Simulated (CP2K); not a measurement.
**C3H6Si (SMILES CC1=C[SiH2]1) at PM3**

Aim: the vertical singlet–triplet gap of C3H6Si at PM3, from 2 runs. The job is set up through an ASE script.

The calculation is run with CP2K 2026.2.

4 further runs of the same task are left out: 1 that didn't finish, 3 set aside as unsound or not needed.

**1. The structure to begin with**

The species is C3H6Si (10 atoms), meant as a singlet with charge 0. SMILES: `CC1=C[SiH2]1`. The shape is that of a GFN2-xTB optimisation.

Bond lengths: C1–C2 1.479 Å, C2–C3 1.340 Å, C2–Si4 1.866 Å, C3–Si4 1.860 Å, C1–H5 1.090 Å, C1–H6 1.090 Å, C1–H7 1.090 Å, C3–H8 1.076 Å, Si4–H9 1.456 Å, Si4–H10 1.456 Å. Some angles: C1–C2–C3 138.5°, C1–C2–Si4 152.8°, C3–C2–Si4 68.7°, C2–C3–Si4 69.2°, C2–Si4–C3 42.1°, C2–C1–H5 111.2°, C2–C1–H6 110.0°, C2–C1–H7 110.0°, C2–C3–H8 136.3°, Si4–C3–H8 154.5°.

**2. Energy and gradient at PM3**

molecule.xyz

```xyz
10

C     -0.818820     0.827410    -1.081440
C     -0.084280    -0.016290    -0.113970
C      0.126910    -1.317230     0.125290
Si     1.017730    -0.263070     1.371720
H     -1.347170     0.217270    -1.814690
H     -1.539560     1.455440    -0.557430
H     -0.124980     1.486670    -1.603440
H     -0.175380    -2.248940    -0.319160
H      0.491910    -0.099260     2.720050
H      2.453640    -0.041990     1.273070
```

cp2k_ase.py

```python
import numpy as np
from ase.io import read
from ase.calculators.cp2k import CP2K

atoms = read("molecule.xyz")
atoms.set_cell([14.0, 13.7, 14.5])
atoms.center()
template = """
&FORCE_EVAL
 METHOD QUICKSTEP
 &DFT
  CHARGE 0
  MULTIPLICITY 1
  ! Quickstep
  &QS
   METHOD PM3
   EPS_DEFAULT 1.0E-10
   &SE
    &COULOMB
     CUTOFF [angstrom] 50
     RC_RANGE [angstrom] 0
    &END COULOMB
    &EXCHANGE
     CUTOFF [angstrom] 50
     RC_RANGE [angstrom] 0
    &END EXCHANGE
   &END SE
  &END QS
  &POISSON
   PERIODIC NONE
   POISSON_SOLVER ANALYTIC
  &END POISSON
  &SCF
   SCF_GUESS ATOMIC
   EPS_SCF 1.0E-06
   MAX_SCF 150
   &DIAGONALIZATION
    ALGORITHM STANDARD
   &END DIAGONALIZATION
   &MIXING
    METHOD DIRECT_P_MIXING
    ALPHA 0.4
   &END MIXING
  &END SCF
  ! extra output
  &PRINT
   &MOMENTS
    PERIODIC F
    REFERENCE COM
    MAX_MOMENT 1
   &END MOMENTS
   &MO ON
    ENERGIES T
    OCCUPATION_NUMBERS T
    NDIGITS 6
    &EACH
     QS_SCF 0
    &END EACH
    ADD_LAST NUMERIC
   &END MO
   &HIRSHFELD OFF
   &END HIRSHFELD
  &END PRINT
 &END DFT
 ! structure
 &SUBSYS
 &END SUBSYS
&END FORCE_EVAL
"""
calc = CP2K(command="cp2k.psmp -s", label="qs", inp=template, basis_set=None, basis_set_file=None, potential_file=None, pseudo_potential=None, xc=None, cutoff=None, max_scf=None, charge=None, uks=False,
            force_eval_method=None, print_level="LOW", poisson_solver=None, stress_tensor=False)
atoms.calc = calc
print("E / eV:", round(atoms.get_potential_energy(), 6))
forces = atoms.get_forces()
print(np.array2string(forces, precision=5, suppress_small=True))
print("largest force / (eV/A): %.4f" % np.linalg.norm(forces, axis=1).max())
```

On the command line:

```bash
OMP_NUM_THREADS=1 python cp2k_ase.py
```

The program printed:

```text
E / eV: -518.007043
[[ 0.72602 -0.89026  0.9533 ]
 [ 0.29185 -0.64518  0.37296]
 [ 0.15986  1.83735  0.27696]
 [-1.19702 -0.47131 -1.63278]
 [-0.13265 -0.07087 -0.17945]
 [-0.20008  0.10757  0.11882]
 [ 0.1691   0.11716 -0.15351]
 [ 0.03449 -0.0442   0.04533]
 [-0.20544  0.02384  0.30421]
 [ 0.35387  0.0359  -0.10583]]
largest force / (eV/A): 2.0787
```

qs.out, cut to the lines that bear on the results:

```text
CP2K| version string:                                       CP2K version 2026.2
[...]
 GLOBAL| Method name                                                        CP2K
[...]
 GLOBAL| Run type                                                   ENERGY_FORCE
[...]
 *** WARNING in qs_kind_types.F:2264 :: Information provided in the input ***
 *** file regarding BASIS for KIND <C> will be ignored!                   ***
 *** WARNING in qs_kind_types.F:2264 :: Information provided in the input ***
 *** file regarding BASIS for KIND <Si> will be ignored!                  ***
 *** WARNING in qs_kind_types.F:2264 :: Information provided in the input ***
 *** file regarding BASIS for KIND <H> will be ignored!                   ***
[...]
                             - Atoms:                                         10
[...]
                             - Spherical basis functions:                     22
[...]
 Number of electrons:                                                         22
[...]
     1 P_Mix/Diag. 0.40E+00    0.0     0.77409821       -13.0761161500 -1.31E+01
[...]
    17 DIIS/Diag.  0.54E-07    0.0     0.00000020       -19.0364093937 -1.04E-12
  *** SCF run converged in    17 steps ***
  Core-core repulsion energy [eV]:                           1164.09693087239179
  Core Hamiltonian energy [eV]:                              -759.85286195360038
  Two-electron integral energy [eV]:                        -1844.50222436114859
  Electronic energy [eV]:                                   -1682.10397413417468
  Total energy [eV]:                                         -518.00704326178288
  Atomic reference energy [eV]:                               520.40573772555865
  Heat of formation [kcal/mol]:                                55.31521279862621
[...]
 SE_DIPOLE| Moment [Debye]          0.15895198      -0.22320071       0.21114600
 SE_DIPOLE| Derivative [a.u.]       0.00000000       0.00000000       0.00000000
 ENERGY| Total FORCE_EVAL ( QS ) energy [hartree]            -19.036409393672809
[...]
```

Run time: 1.2 s. Hardware: 1 thread of Arm Neoverse N1, shared host; peak memory 0.14 GiB.

**3. The triplet, same level**

molecule.xyz is that of step 2.

run.py

```python
import numpy as np
from ase.io import read
from ase.calculators.cp2k import CP2K

atoms = read("molecule.xyz")
atoms.set_cell([14.0, 13.7, 14.5])
atoms.center()
cp2k_input = """
&FORCE_EVAL
 METHOD QS
 &DFT
  CHARGE 0
  MULTIPLICITY 3
  UKS T
  &QS
   METHOD PM3
   EPS_DEFAULT 1.0E-10
   &SE
    &COULOMB
     CUTOFF [angstrom] 50
     RC_RANGE [angstrom] 0
    &END COULOMB
    &EXCHANGE
     CUTOFF [angstrom] 50
     RC_RANGE [angstrom] 0
    &END EXCHANGE
   &END SE
  &END QS
  ! no periodic images
  &POISSON
   PERIODIC NONE
   POISSON_SOLVER ANALYTIC
  &END POISSON
  &SCF
   SCF_GUESS ATOMIC
   EPS_SCF 1.0E-06
   MAX_SCF 100
   ADDED_MOS 8
   &DIAGONALIZATION
    ALGORITHM STANDARD
   &END DIAGONALIZATION
   &MIXING
    METHOD DIRECT_P_MIXING
    ALPHA 0.4
   &END MIXING
  &END SCF
  ! extra output
  &PRINT
   &MOMENTS
    PERIODIC F
    REFERENCE COM
    MAX_MOMENT 1
   &END MOMENTS
   &MO ON
    ENERGIES T
    OCCUPATION_NUMBERS T
    NDIGITS 6
    &EACH
     QS_SCF 0
    &END EACH
    ADD_LAST NUMERIC
   &END MO
   &HIRSHFELD OFF
   &END HIRSHFELD
  &END PRINT
 &END DFT
 ! atoms, cell and kinds
 &SUBSYS
 &END SUBSYS
&END FORCE_EVAL
"""
calc = CP2K(command="cp2k.psmp -s", label="qs", inp=cp2k_input, basis_set=None, basis_set_file=None, potential_file=None, pseudo_potential=None, xc=None, cutoff=None, max_scf=None, charge=None, uks=False,
            force_eval_method=None, print_level="LOW", poisson_solver=None, stress_tensor=False)
atoms.calc = calc
print("E / eV:", round(atoms.get_potential_energy(), 6))
forces = atoms.get_forces()
print(np.array2string(forces, precision=5, suppress_small=True))
print("largest force / (eV/A): %.4f" % np.linalg.norm(forces, axis=1).max())
```

On the command line:

```bash
OMP_NUM_THREADS=1 python run.py
```

The program printed:

```text
E / eV: -514.730495
[[ 0.8056  -1.59872  1.00506]
 [-0.7663   4.20929 -0.85199]
 [ 0.97419 -2.38505  1.18954]
 [-1.45066 -0.35638 -1.97278]
 [-0.19682 -0.00904 -0.26659]
 [-0.14483  0.13894  0.21392]
 [ 0.2413   0.15099 -0.07563]
 [-0.09699 -0.1097  -0.09537]
 [ 0.01687 -0.04307  0.65282]
 [ 0.61763  0.00274  0.20102]]
largest force / (eV/A): 4.3625
```

qs.out, cut to the lines that bear on the results:

```text
CP2K| version string:                                       CP2K version 2026.2
[...]
 GLOBAL| Method name                                                        CP2K
[...]
 GLOBAL| Run type                                                   ENERGY_FORCE
[...]
 *** WARNING in qs_kind_types.F:2264 :: Information provided in the input ***
 *** file regarding BASIS for KIND <C> will be ignored!                   ***
 *** WARNING in qs_kind_types.F:2264 :: Information provided in the input ***
 *** file regarding BASIS for KIND <Si> will be ignored!                  ***
 *** WARNING in qs_kind_types.F:2264 :: Information provided in the input ***
 *** file regarding BASIS for KIND <H> will be ignored!                   ***
[...]
                             - Atoms:                                         10
[...]
                             - Spherical basis functions:                     22
[...]
 Number of electrons:                                                         12
[...]
     1 P_Mix/Diag. 0.40E+00    0.0     0.48495838       -13.0761161500 -1.31E+01
[...]
    48 DIIS/Diag.  0.21E-05    0.0     0.00000093       -18.9159984486  1.02E-10
  *** SCF run converged in    48 steps ***
  Core-core repulsion energy [eV]:                           1164.09693087239179
  Core Hamiltonian energy [eV]:                              -752.96190554901477
  Two-electron integral energy [eV]:                        -1851.73104027405043
  Electronic energy [eV]:                                   -1678.82742568603999
  Total energy [eV]:                                         -514.73049481364819
  Atomic reference energy [eV]:                               520.40573772555865
  Heat of formation [kcal/mol]:                               130.87422099689670
[...]
 SE_DIPOLE| Moment [Debye]          1.43327978       0.44276614       1.97004637
 SE_DIPOLE| Derivative [a.u.]       0.00000000       0.00000000       0.00000000
 ENERGY| Total FORCE_EVAL ( QS ) energy [hartree]            -18.915998448589761
[...]
```

Wall time 1.3 s (1 thread of Arm Neoverse N1, shared host); peak memory 0.14 GiB.

**4. Outcome**

Level: PM3.

| quantity | value |
| --- | --- |
| singlet: total energy | -19.03641 Eh |
| singlet: dipole moment | 0.35 D |
| singlet: HOMO energy | -9.28 eV |
| singlet: heat of formation | 55.3 kcal/mol |
| triplet: total energy | -18.91600 Eh |
| triplet: dipole moment | 2.48 D |
| triplet: HOMO energy (highest over α and β) | -5.96 eV |
| triplet: LUMO energy (lowest over α and β) | -2.72 eV |
| triplet: heat of formation | 130.9 kcal/mol |
| vertical energy of the triplet above the singlet | 3.277 eV |

What this shows: At this shape the triplet lies 3.28 eV (76 kcal/mol) above the singlet.
